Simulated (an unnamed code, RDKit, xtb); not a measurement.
# C7H6S2: which of the isomers drawn lies lowest?, part 2 of 2

A sample of isomers of C7H6S2 is drawn. Aim: find which of them has the lowest free energy at 298.15 K, then its properties. The sample is small against all isomers, and the most stable one of this formula need not be in it.

xtb, the unnamed code and PySCF; isolated molecules. Earlier steps stand in the parts before.

**7. Harmonic analysis of the finalists**

The lowest few in one piece go on as finalists. In this search the thermal terms come from GFN2-xTB at its own nearest minimum. The first, c394b:

The input, start.xyz:

```xyz
15
c394b
C     -0.483189    -2.253928     1.243692
C      0.124292    -1.170080     1.757666
C     -0.359044     0.205656     1.710667
C      0.360872     1.227257     2.279613
C      0.015629     2.627533     2.314520
C     -1.225688     3.026549     1.685369
C     -2.087072     2.178335     1.065273
S      1.013916     3.742289     3.054323
S     -1.888015     0.471325     0.897991
H     -1.441919    -2.195420     0.718498
H     -0.029194    -3.243340     1.336832
H      1.084362    -1.284568     2.274517
H      1.305658     0.959311     2.764600
H     -1.474410     4.091267     1.719925
H     -3.012946     2.538976     0.606210
```

Command:

```
$ xtb start.xyz --gfn 2 --ohess tight
```

Log, cut to the lines that bear on the results:

```text
* xtb version 6.7.1
[...]
          :  # basis functions                  54          :
[...]
          :  # electrons                        46          :
[...]
          :  Hamiltonian                  GFN2-xTB          :
[...]
          :  net charge                          0          :
          :  unpaired electrons                  0          :
[...]
   *** convergence criteria satisfied after 13 iterations ***
[...]
   *** GEOMETRY OPTIMIZATION CONVERGED AFTER 8 ITERATIONS ***
[...]
   *** convergence criteria satisfied after 3 iterations ***
[...]
         ::                     SUMMARY                     ::
         :::::::::::::::::::::::::::::::::::::::::::::::::::::
         :: total energy             -24.470123344726 Eh    ::
         :: gradient norm              0.000025563056 Eh/a0 ::
         :: HOMO-LUMO gap              0.784810039983 eV    ::
         ::.................................................::
         :: SCC energy               -24.838162726145 Eh    ::
         :: -> isotropic ES            0.011288605636 Eh    ::
         :: -> anisotropic ES         -0.000210263779 Eh    ::
         :: -> anisotropic XC          0.016263823359 Eh    ::
         :: -> dispersion             -0.015263178553 Eh    ::
         :: repulsion energy           0.368039381419 Eh    ::
         :: add. restraining           0.000000000000 Eh    ::
         :: total charge               0.000000000000 e     ::
         :::::::::::::::::::::::::::::::::::::::::::::::::::::
[...]
        23        2.0000           -0.3432031              -9.3390 (HOMO)
        24        0.0000           -0.3143617              -8.5542 (LUMO)
[...]
molecular dipole:
                 x           y           z       tot (Debye)
 q only:       -0.979      -1.529      -0.796
   full:       -0.996      -1.491      -0.799       4.989
molecular quadrupole (traceless):
[...]
          | TOTAL ENERGY              -24.470123344725 Eh   |
          | TOTAL ENTHALPY            -24.356273571690 Eh   |
          | TOTAL FREE ENERGY         -24.400660377507 Eh   |
          | GRADIENT NORM               0.000025410153 Eh/α |
[...]
```

**8. Zero-point energy and free-energy terms**

As xtb prints them, at 298.15 K, with its own treatment of low modes:

| label | SMILES | spin | lowest mode (cm⁻¹) | zero-point (kcal/mol) | G − E (kcal/mol) |
| --- | --- | --- | --- | --- | --- |
| c394b | C=Cc1cc(=S)ccs1 | singlet | 69 | 65.3 | 43.6 |
| c827b | C=C=Cc1cc(S)cs1 | singlet | 47 | 62.2 | 39.9 |
| c792a | C#Cc1csc(S)c1C | singlet | 41 | 62.3 | 39.7 |

**9. The final energy**

Each finalist gets a single point at CCSD(T)/def2-SVP + MP2/def2-TZVPP - MP2/def2-SVP.

c394b, CCSD(T)/def2-SVP:

The input, input.yaml:

```yaml
crystal:
  periodic: [false, false, false]
  atoms:
    - symbol: C
      position_ang: [-0.483189, -2.253928, 1.243692]
    - symbol: C
      position_ang: [0.124292, -1.170080, 1.757666]
    - symbol: C
      position_ang: [-0.359044, 0.205656, 1.710667]
    - symbol: C
      position_ang: [0.360872, 1.227257, 2.279613]
    - symbol: C
      position_ang: [0.015629, 2.627533, 2.314520]
    - symbol: C
      position_ang: [-1.225688, 3.026549, 1.685369]
    - symbol: C
      position_ang: [-2.087072, 2.178335, 1.065273]
    - symbol: S
      position_ang: [1.013916, 3.742289, 3.054323]
    - symbol: S
      position_ang: [-1.888015, 0.471325, 0.897991]
    - symbol: H
      position_ang: [-1.441919, -2.195420, 0.718498]
    - symbol: H
      position_ang: [-0.029194, -3.243340, 1.336832]
    - symbol: H
      position_ang: [1.084362, -1.284568, 2.274517]
    - symbol: H
      position_ang: [1.305658, 0.959311, 2.764600]
    - symbol: H
      position_ang: [-1.474410, 4.091267, 1.719925]
    - symbol: H
      position_ang: [-3.012946, 2.538976, 0.606210]
basis:
  gaussian: {orbitals: def2-SVP}
correlation: {method: ccsd_t, frozen_orbitals: {C: 1, H: 0, S: 5}}
```

Command:

```
$ dft run input.yaml --threads 4 --pin off --max-ram 7830MiB --events-out events.jsonl --progress --plain --runs-dir runs
```

Log, cut to the lines that bear on the results:

```text
Warning: RAYON_NUM_THREADS=4 ignored (pool sized by the plan → 4); use --threads N
Functional definition: HF
  name "HF"
[...]
1652 factors; integrals over basis functions are off by at most 1.4e-3 eV
[...]
mean field -28928.91566742 eV, -1063.1180420545 hartree, gradient 1.6e-6 eV, S^2 0.000000; 1 other end points of the search recorded, 0 dependent functions left out; unrestricted orbitals would lower it
17 core orbitals not correlated: weight in the atoms' cores, before any rotation towards them, 1.000 or more for the frozen orbitals, at most 0.000 for the correlated occupied ones
reference -28928.91566742 eV, -1063.1180420545 hartree; 23, 23 occupied and 124, 124 virtual orbitals, 1652 factors
second order -31.83114759 eV of doubles, -0.00000000 eV of singles
cycle   1  -32.22918647 eV  change   -4.0e-1 eV  update   1.6e-1
[...]
cycle  13  -33.49046076 eV  change   -5.5e-6 eV  update   6.8e-6
perturbative correction -1.58668087 eV, -0.0583094466 hartree
Total energy: -28963.99280905 eV, -1064.4071032332 hartree
```

Wall time 69 s (4 threads of Arm Neoverse V1, shared host); peak memory 1.7 GiB.

**10. c394b at MP2/def2-TZVPP**

input.yaml, as its differences from that of step 9:

```diff
@@ -34,3 +34,9 @@
 basis:
-  gaussian: {orbitals: def2-SVP}
-correlation: {method: ccsd_t, frozen_orbitals: {C: 1, H: 0, S: 5}}
+  gaussian:
+    orbitals: def2-TZVPP
+magnetization:
+  spin_polarized: false
+  initial_magnetization: 0
+correlation:
+  method: mp2
+  frozen_orbitals: {C: 1, H: 0, S: 5}
```

Command:

```
$ dft run input.yaml --threads 4 --pin off --max-ram 7830MiB --events-out events.jsonl --progress --plain --runs-dir runs
```

Log, cut to the lines that bear on the results:

```text
Warning: RAYON_NUM_THREADS=4 ignored (pool sized by the plan → 4); use --threads N
[... 2 set-up lines as earlier in the session ...]
[...]
2315 factors; integrals over basis functions are off by at most 9.5e-4 eV
[...]
mean field -28944.53670876 eV, -1063.6921047351 hartree, gradient 1.8e-6 eV, S^2 0.000000; 2 other end points of the search recorded, 0 dependent functions left out; unrestricted orbitals would lower it
[...]
17 core orbitals not correlated: weight in the atoms' cores, before any rotation towards them, 1.000 or more for the frozen orbitals, at most 0.000 for the correlated occupied ones
reference -28944.53670876 eV, -1063.6921047351 hartree; 23, 23 occupied and 345, 345 virtual orbitals, 2315 factors
second order -39.36278182 eV of doubles, -0.00000000 eV of singles
Total energy: -28983.89949058 eV, -1065.1386602861 hartree
```

It took 22 s on 4 threads of Arm Neoverse V1, shared host; peak memory 1.6 GiB.

**11. c827b at CCSD(T)/def2-SVP**

The input, input.yaml:

```yaml
crystal:
  periodic: [false, false, false]
  atoms:
    - {symbol: C, position_ang: [-0.599980, -2.654501, 0.189668]}
    - {symbol: C, position_ang: [-0.786715, -1.715902, 1.080687]}
    - {symbol: C, position_ang: [-0.976298, -0.762479, 1.976078]}
    - {symbol: C, position_ang: [-0.655755, 0.645438, 1.810609]}
    - {symbol: C, position_ang: [-0.859137, 1.658862, 2.728991]}
    - {symbol: C, position_ang: [-0.428076, 2.934218, 2.255438]}
    - {symbol: C, position_ang: [0.086800, 2.876297, 0.976946]}
    - {symbol: S, position_ang: [-0.621599, 4.466063, 3.127066]}
    - {symbol: S, position_ang: [0.043048, 1.273214, 0.342568]}
    - {symbol: H, position_ang: [-1.374199, -2.907729, -0.546505]}
    - {symbol: H, position_ang: [0.338892, -3.221712, 0.141784]}
    - {symbol: H, position_ang: [-1.417512, -1.032206, 2.945626]}
    - {symbol: H, position_ang: [-1.313778, 1.493745, 3.708137]}
    - {symbol: H, position_ang: [-0.051094, 4.058413, 4.284452]}
    - {symbol: H, position_ang: [0.495435, 3.696259, 0.386759]}
basis:
  gaussian:
    orbitals: def2-SVP
correlation:
  method: ccsd_t
  frozen_orbitals: {C: 1, H: 0, S: 5}
```

Command:

```
$ dft run input.yaml --threads 4 --pin off --max-ram 7830MiB --events-out events.jsonl --progress --plain --runs-dir runs
```

Log, cut to the lines that bear on the results:

```text
Warning: RAYON_NUM_THREADS=4 ignored (pool sized by the plan → 4); use --threads N
[... 2 set-up lines as earlier in the session ...]
[...]
1651 factors; integrals over basis functions are off by at most 1.5e-3 eV
[...]
mean field -28928.23275542 eV, -1063.0929455014 hartree, gradient 2.1e-6 eV, S^2 0.000000; 0 other end points of the search recorded, 0 dependent functions left out; unrestricted orbitals would lower it
[...]
17 core orbitals not correlated: weight in the atoms' cores, before any rotation towards them, 1.000 or more for the frozen orbitals, at most 0.000 for the correlated occupied ones
reference -28928.23275542 eV, -1063.0929455014 hartree; 23, 23 occupied and 124, 124 virtual orbitals, 1651 factors
second order -31.87947831 eV of doubles, -0.00000000 eV of singles
cycle   1  -32.32193198 eV  change   -4.4e-1 eV  update   1.5e-1
[...]
cycle  10  -33.55201414 eV  change    4.7e-5 eV  update   4.0e-5
perturbative correction -1.52109876 eV, -0.0558993485 hartree
Total energy: -28963.30586833 eV, -1064.3818586272 hartree
```

Run time: 62 s. Hardware: 4 threads of Arm Neoverse V1, shared host; peak memory 1.7 GiB.

For c394b, c827b, c792a the log finds that unrestricted Hartree-Fock orbitals lie lower, a sign to watch the closed-shell reference there.

**12. Free energies and the winner**

Energies in kcal/mol from c394b; G adds the thermal terms to the CCSD(T)/def2-SVP + MP2/def2-TZVPP - MP2/def2-SVP energy. The columns left of the relaxed level are at the tight-binding geometries.

| label | SMILES | spin | GFN2-xTB | HF/STO-3G | r2SCAN-D4/def2-SVP | r2SCAN-D4/def2-SVP, relaxed | HF/def2-SVP | MP2/def2-SVP | CCSD(T)/def2-SVP + MP2/def2-TZVPP - MP2/def2-SVP | G | share at equilibrium | T1 |
| --- | --- | --- | --- | --- | --- | --- | --- | --- | --- | --- | --- | --- |
| c394b | C=Cc1cc(=S)ccs1 | singlet | 0.0 | 0.0 | 0.0 | 0.0 | 0.0 | 0.0 | 0.0 | 0.0 | 100.0 % | 0.017 |
| c792a | C#Cc1csc(S)c1C | singlet | 11.1 | -9.6 | 22.9 | 21.0 | 15.5 | 8.4 | 14.0 | 10.1 | < 0.1 % | 0.013 |
| c827b | C=C=Cc1cc(S)cs1 | singlet | 12.1 | 3.5 | 19.1 | 18.5 | 15.7 | 14.6 | 15.1 | 11.5 | < 0.1 % | 0.013 |

Lowest found: c394b, `C=Cc1cc(=S)ccs1`, a singlet. Bond lengths: C1–C2 1.345 Å, C2–C3 1.459 Å, C3–C4 1.373 Å, C4–C5 1.443 Å, C5–C6 1.448 Å, C6–C7 1.359 Å, C5–S8 1.669 Å, C3–S9 1.752 Å, C7–S9 1.727 Å, C1–H10 1.095 Å, C1–H11 1.093 Å, C2–H12 1.096 Å, C4–H13 1.095 Å, C6–H14 1.094 Å, C7–H15 1.095 Å. Some angles: C1–C2–C3 126.7°, C2–C3–C4 121.0°, C2–C3–S9 116.6°, C4–C3–S9 122.5°, C3–C4–C5 127.3°, C4–C5–C6 117.5°, C4–C5–S8 121.1°, C6–C5–S8 121.4°, C5–C6–C7 124.7°, C6–C7–S9 126.0°.

```xyz
15

C    -0.4832   -2.2539    1.2437
C     0.1243   -1.1701    1.7577
C    -0.3590    0.2057    1.7107
C     0.3609    1.2273    2.2796
C     0.0156    2.6275    2.3145
C    -1.2257    3.0265    1.6854
C    -2.0871    2.1783    1.0653
S     1.0139    3.7423    3.0543
S    -1.8880    0.4713    0.8980
H    -1.4419   -2.1954    0.7185
H    -0.0292   -3.2433    1.3368
H     1.0844   -1.2846    2.2745
H     1.3057    0.9593    2.7646
H    -1.4744    4.0913    1.7199
H    -3.0129    2.5390    0.6062
```

**13. Summary of results**

What follows sums up all 2 parts.

```
                                 quantity                                                                     value
                   lowest structure found                                                  C=Cc1cc(=S)ccs1, singlet
                            next finalist                        C#Cc1csc(S)c1C, singlet, 10.1 kcal/mol higher in G
share at equilibrium, among the finalists                                                                   100.0 %
                                   funnel  15 starts, 15 minima at GFN2-xTB, 12 screening runs, 3 relaxed, 3 ranked
```

What this shows: `C=Cc1cc(=S)ccs1` comes out lowest. Among the finalists first place is clear (10.1 kcal/mol); structures outside the list aren't covered. GFN2-xTB, r2SCAN-D4/def2-SVP, r2SCAN-D4/def2-SVP, relaxed, HF/def2-SVP and MP2/def2-SVP already put its bonding pattern lowest among the structures in one piece; HF/STO-3G favours the singlet C#Cc1csc(S)c1C. Lowest found is not proven lowest: the search is finite, and each finalist counts with one conformer. Only 10 drawn patterns were tried, so whole families of isomers are missing, and the result ranks this sample alone. The lowest isomer need not be the one that is made and kept in a bottle, which depends on barriers.
